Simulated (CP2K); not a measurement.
**MNDO run of C2H5BCl2 (BCl2Et)**

What is the energy change on altering one bond length of C2H5BCl2 (BCl2Et) at MNDO? 

The results are computed with CP2K 2026.2.

2 further runs of the same task are left out: 2 set aside as unsound or not needed.

**1. The system as given**

C2H5BCl2: 10 atoms, total charge 0, spin state singlet. SMILES: `CCB(Cl)Cl`. The coordinates come from a GFN2-xTB relaxation.

Bond lengths: B1–Cl2 1.718 Å, B1–Cl3 1.717 Å, B1–C4 1.591 Å, C4–C5 1.541 Å, C4–H6 1.091 Å, C4–H7 1.092 Å, C5–H8 1.087 Å, C5–H9 1.087 Å, C5–H10 1.087 Å. Some angles: Cl2–B1–Cl3 118.2°, Cl2–B1–C4 120.7°, Cl3–B1–C4 121.0°, B1–C4–C5 111.0°, B1–C4–H6 111.4°, B1–C4–H7 111.1°, C5–C4–H6 108.0°, C5–C4–H7 107.8°, C4–C5–H8 110.0°, C4–C5–H9 110.5°.

**2. Energy and gradient at MNDO**

molecule.inp reads:

```
&FORCE_EVAL
  METHOD Quickstep
  &DFT
    CHARGE 0
    MULTIPLICITY 1
    # Quickstep
    &QS
      METHOD MNDO
      EPS_DEFAULT 1.0E-10
      &SE
        &COULOMB
          CUTOFF [angstrom] 50
          RC_RANGE [angstrom] 0
        &END COULOMB
        &EXCHANGE
          CUTOFF [angstrom] 50
          RC_RANGE [angstrom] 0
        &END EXCHANGE
      &END SE
    &END QS
    &POISSON
      PERIODIC NONE
      POISSON_SOLVER ANALYTIC
    &END POISSON
    # self-consistent field
    &SCF
      SCF_GUESS ATOMIC
      EPS_SCF 1.0E-07
      MAX_SCF 50
      &OT ON
        MINIMIZER DIIS
        PRECONDITIONER FULL_ALL
      &END OT
      &OUTER_SCF
        EPS_SCF 1.0E-07
        MAX_SCF 5
      &END OUTER_SCF
    &END SCF
    &PRINT
      &MOMENTS
        PERIODIC F
        REFERENCE COM
        MAX_MOMENT 1
      &END MOMENTS
      &MO_CUBES
        NLUMO 1
        NHOMO -1
        WRITE_CUBE F
      &END MO_CUBES
      &HIRSHFELD OFF
      &END HIRSHFELD
    &END PRINT
  &END DFT
  # atoms, cell and kinds
  &SUBSYS
    # box in angstrom
    &CELL
      ABC [angstrom] 11.5 12.4 10.6
      PERIODIC NONE
    &END CELL
    &COORD
      B      0.600290     1.135030     0.574980
      Cl     2.318110     1.154080     0.563010
      Cl    -0.229420     2.636000     0.502200
      C     -0.197510    -0.241830     0.586390
      C     -0.375140    -0.788910    -0.843530
      H     -1.188700    -0.123870     1.027610
      H      0.331480    -0.998050     1.169490
      H     -0.918050    -1.729740    -0.816770
      H     -0.933210    -0.083870    -1.454300
      H      0.592150    -0.958850    -1.309080
    &END COORD
    &TOPOLOGY
      &CENTER_COORDINATES
      &END CENTER_COORDINATES
    &END TOPOLOGY
  &END SUBSYS
  # extra output
  &PRINT
    &FORCES ON
    &END FORCES
  &END PRINT
&END FORCE_EVAL
&GLOBAL
  PROJECT_NAME molecule
  RUN_TYPE ENERGY_FORCE
  PRINT_LEVEL MEDIUM
&END GLOBAL
```

The run is started by

```sh
$ OMP_NUM_THREADS=1 cp2k.psmp molecule.inp > molecule.out
```

Log:

```text
CP2K| version string:                                       CP2K version 2026.2
[...]
 GLOBAL| Method name                                                        CP2K
[...]
 GLOBAL| Run type                                                   ENERGY_FORCE
[...]
                             - Atoms:                                         10
[...]
                             - Spherical basis functions:                     25
[...]
 Number of electrons:                                                         30
[...]
     1 OT DIIS     0.15E+00    0.0     0.43635861       -35.0799990000 -3.51E+01
[...]
     8 OT DIIS     0.15E+00    0.0     0.00000009       -40.7510241900 -2.08E-11
  *** SCF run converged in     8 steps ***
  Core-core repulsion energy [eV]:                           1999.08064033186133
  Core Hamiltonian energy [eV]:                             -1779.58270001625010
  Two-electron integral energy [eV]:                        -2656.77940419661809
  Electronic energy [eV]:                                   -3107.97240211455937
  Total energy [eV]:                                        -1108.89176178269804
  Atomic reference energy [eV]:                              1105.60039931669257
  Heat of formation [kcal/mol]:                               -75.90062759302661
[...]
 SE_DIPOLE| Moment [Debye]          0.70491201       1.22891957       0.07193886
 SE_DIPOLE| Derivative [a.u.]       0.00000000       0.00000000       0.00000000
 *** WARNING in qs_scf_post_se.F:140 :: Printing of MO cube files not ***
 *** implemented for Semi-Empirical method.                           ***
 ENERGY| Total FORCE_EVAL ( QS ) energy [hartree]            -40.751024190030009
 FORCES| Atomic forces [hartree/bohr]
 FORCES|   Atom     x               y               z               |f|
 FORCES|      1 -2.47849128E-02 -4.34041235E-02  1.69372214E-03   5.00107842E-02
 FORCES|      2  3.67591305E-02  1.37755846E-03  1.36791200E-03   3.68103589E-02
 FORCES|      3 -1.74294970E-02  3.28635616E-02 -1.11823081E-04   3.71996445E-02
 FORCES|      4  8.87327561E-03  1.16405191E-02 -2.01383032E-02   2.48955410E-02
 FORCES|      5  3.92879840E-03  1.03480019E-02  1.68223092E-02   2.01371966E-02
 FORCES|      6 -1.27423969E-02  5.01914402E-03  9.41078356E-03   1.66169592E-02
 FORCES|      7  9.33500014E-03 -7.47750036E-03  1.17632041E-02   1.67758222E-02
 FORCES|      8 -8.76304662E-03 -1.52703500E-02  2.26780078E-04   1.76075553E-02
 FORCES|      9 -9.81169479E-03  9.56103105E-03 -1.16317732E-02   1.79716671E-02
 FORCES|     10  1.46353435E-02 -4.65784225E-03 -9.40281160E-03   1.80083769E-02
 FORCES| Sum     2.77555756E-16 -1.52655666E-16  4.99600361E-16
 FORCES| Total atomic force                                       5.91558510E-16
[...]
```

Wall time 1.5 s (1 thread of Intel Xeon Platinum 8488C (Sapphire Rapids), shared host); peak memory 0.18 GiB.

**3. The distorted shape at the same level**

job.inp reads:

```
&GLOBAL
  PROJECT_NAME job
  RUN_TYPE ENERGY_FORCE
  PRINT_LEVEL MEDIUM
&END GLOBAL

&FORCE_EVAL
  METHOD Quickstep
  &DFT
    CHARGE 0
    MULTIPLICITY 1
    # Quickstep
    &QS
      METHOD MNDO
      EPS_DEFAULT 1.0E-10
      &SE
        &COULOMB
          CUTOFF [angstrom] 50
          RC_RANGE [angstrom] 0
        &END COULOMB
        &EXCHANGE
          CUTOFF [angstrom] 50
          RC_RANGE [angstrom] 0
        &END EXCHANGE
      &END SE
    &END QS
    &POISSON
      PERIODIC NONE
      POISSON_SOLVER ANALYTIC
    &END POISSON
    # SCF settings
    &SCF
      SCF_GUESS ATOMIC
      EPS_SCF 1.0E-07
      MAX_SCF 50
      &OT ON
        MINIMIZER DIIS
        PRECONDITIONER FULL_ALL
      &END OT
      &OUTER_SCF
        EPS_SCF 1.0E-07
        MAX_SCF 5
      &END OUTER_SCF
    &END SCF
    # extra output
    &PRINT
      &MOMENTS
        PERIODIC F
        REFERENCE COM
        MAX_MOMENT 1
      &END MOMENTS
      &MO_CUBES
        NLUMO 1
        NHOMO -1
        WRITE_CUBE F
      &END MO_CUBES
      &HIRSHFELD OFF
      &END HIRSHFELD
    &END PRINT
  &END DFT
  &SUBSYS
    &CELL
      ABC [angstrom] 11.5 12.5 10.9
      PERIODIC NONE
    &END CELL
    &COORD
      B      0.635813     1.244437     0.860939
      Cl     2.353633     1.263487     0.848969
      Cl    -0.193897     2.745407     0.788159
      C     -0.161987    -0.132423     0.872349
      C     -0.375140    -0.788910    -0.843530
      H     -1.153177    -0.014463     1.313569
      H      0.367003    -0.888643     1.455449
      H     -0.918050    -1.729740    -0.816770
      H     -0.933210    -0.083870    -1.454300
      H      0.592150    -0.958850    -1.309080
    &END COORD
    &TOPOLOGY
      &CENTER_COORDINATES
      &END CENTER_COORDINATES
    &END TOPOLOGY
  &END SUBSYS
  # extra output
  &PRINT
    &FORCES ON
    &END FORCES
  &END PRINT
&END FORCE_EVAL
```

The run is started by

```sh
$ OMP_NUM_THREADS=1 cp2k.psmp -i job.inp > job.out 2>&1
```

Log:

```text
CP2K| version string:                                       CP2K version 2026.2
[...]
 GLOBAL| Method name                                                        CP2K
[...]
 GLOBAL| Run type                                                   ENERGY_FORCE
[...]
                             - Atoms:                                         10
[...]
                             - Spherical basis functions:                     25
[...]
 Number of electrons:                                                         30
[...]
     1 OT DIIS     0.15E+00    0.0     0.42908537       -35.1380266318 -3.51E+01
[...]
     8 OT DIIS     0.15E+00    0.0     0.00000005       -40.7097666309 -8.66E-12
  *** SCF run converged in     8 steps ***
  Core-core repulsion energy [eV]:                           1942.94569205175776
  Core Hamiltonian energy [eV]:                             -1775.91949041008775
  Two-electron integral energy [eV]:                        -2549.59057629228028
  Electronic energy [eV]:                                   -3050.71477855622788
  Total energy [eV]:                                        -1107.76908650446990
  Atomic reference energy [eV]:                              1105.60039931669257
  Heat of formation [kcal/mol]:                               -50.01111858853762
[...]
 SE_DIPOLE| Moment [Debye]          0.78717049       1.40720982       0.30108653
 SE_DIPOLE| Derivative [a.u.]       0.00000000       0.00000000       0.00000000
 *** WARNING in qs_scf_post_se.F:140 :: Printing of MO cube files not ***
 *** implemented for Semi-Empirical method.                           ***
 ENERGY| Total FORCE_EVAL ( QS ) energy [hartree]            -40.709766630908405
 FORCES| Atomic forces [hartree/bohr]
 FORCES|   Atom     x               y               z               |f|
 FORCES|      1 -3.06212686E-02 -5.49743340E-02 -6.89589537E-03   6.33039719E-02
 FORCES|      2  3.66119929E-02  9.41689533E-04  1.17555966E-03   3.66429631E-02
 FORCES|      3 -1.76936788E-02  3.26513397E-02 -2.43114857E-04   3.71380580E-02
 FORCES|      4  2.10140380E-03 -1.21723087E-02 -9.26017490E-02   9.34219723E-02
 FORCES|      5  1.22204647E-02  3.61812250E-02  8.67030135E-02   9.47408748E-02
 FORCES|      6 -9.73456499E-03  4.75296817E-04 -3.37199110E-03   1.03130009E-02
 FORCES|      7  5.72180470E-03 -8.21680134E-03 -1.73507738E-03   1.01619568E-02
 FORCES|      8 -5.42714684E-03 -7.65848046E-03  1.12000674E-02   1.46132733E-02
 FORCES|      9 -6.05052157E-03  1.18625734E-02  2.01131954E-03   1.34675486E-02
 FORCES|     10  1.28715145E-02  9.09800057E-04  3.75786749E-03   1.34396872E-02
 FORCES| Sum    -1.77288739E-15 -9.99200722E-16  8.32667268E-17
 FORCES| Total atomic force                                       2.03677813E-15
[...]
```

Run time: 1.6 s. Hardware: 1 thread of Intel Xeon Platinum 8488C (Sapphire Rapids), shared host; peak memory 0.18 GiB.

**4. Summary of results**

At MNDO:

| quantity | value |
| --- | --- |
| first shape: total energy | -40.75102 Eh |
| first shape: dipole moment | 1.42 D |
| first shape: heat of formation at this unrelaxed shape | -75.9 kcal/mol |
| first shape: largest force on an atom | 2.572 eV/Å |
| distorted shape: total energy | -40.70977 Eh |
| distorted shape: dipole moment | 1.64 D |
| distorted shape: heat of formation at this unrelaxed shape | -50.0 kcal/mol |
| distorted shape: largest force on an atom | 4.872 eV/Å |
| energy change with the C4–C5 bond stretched from 1.541 to 1.849 Å | 1.123 eV |

**Reading.** With the C4–C5 bond stretched from 1.541 to 1.849 Å the energy rises by 1.12 eV (26 kcal/mol). The first shape isn't relaxed at this level, so the change isn't measured from a minimum. The largest force (first shape) is 2.57 eV/Å: the shape isn't a stationary point for this species at this level.
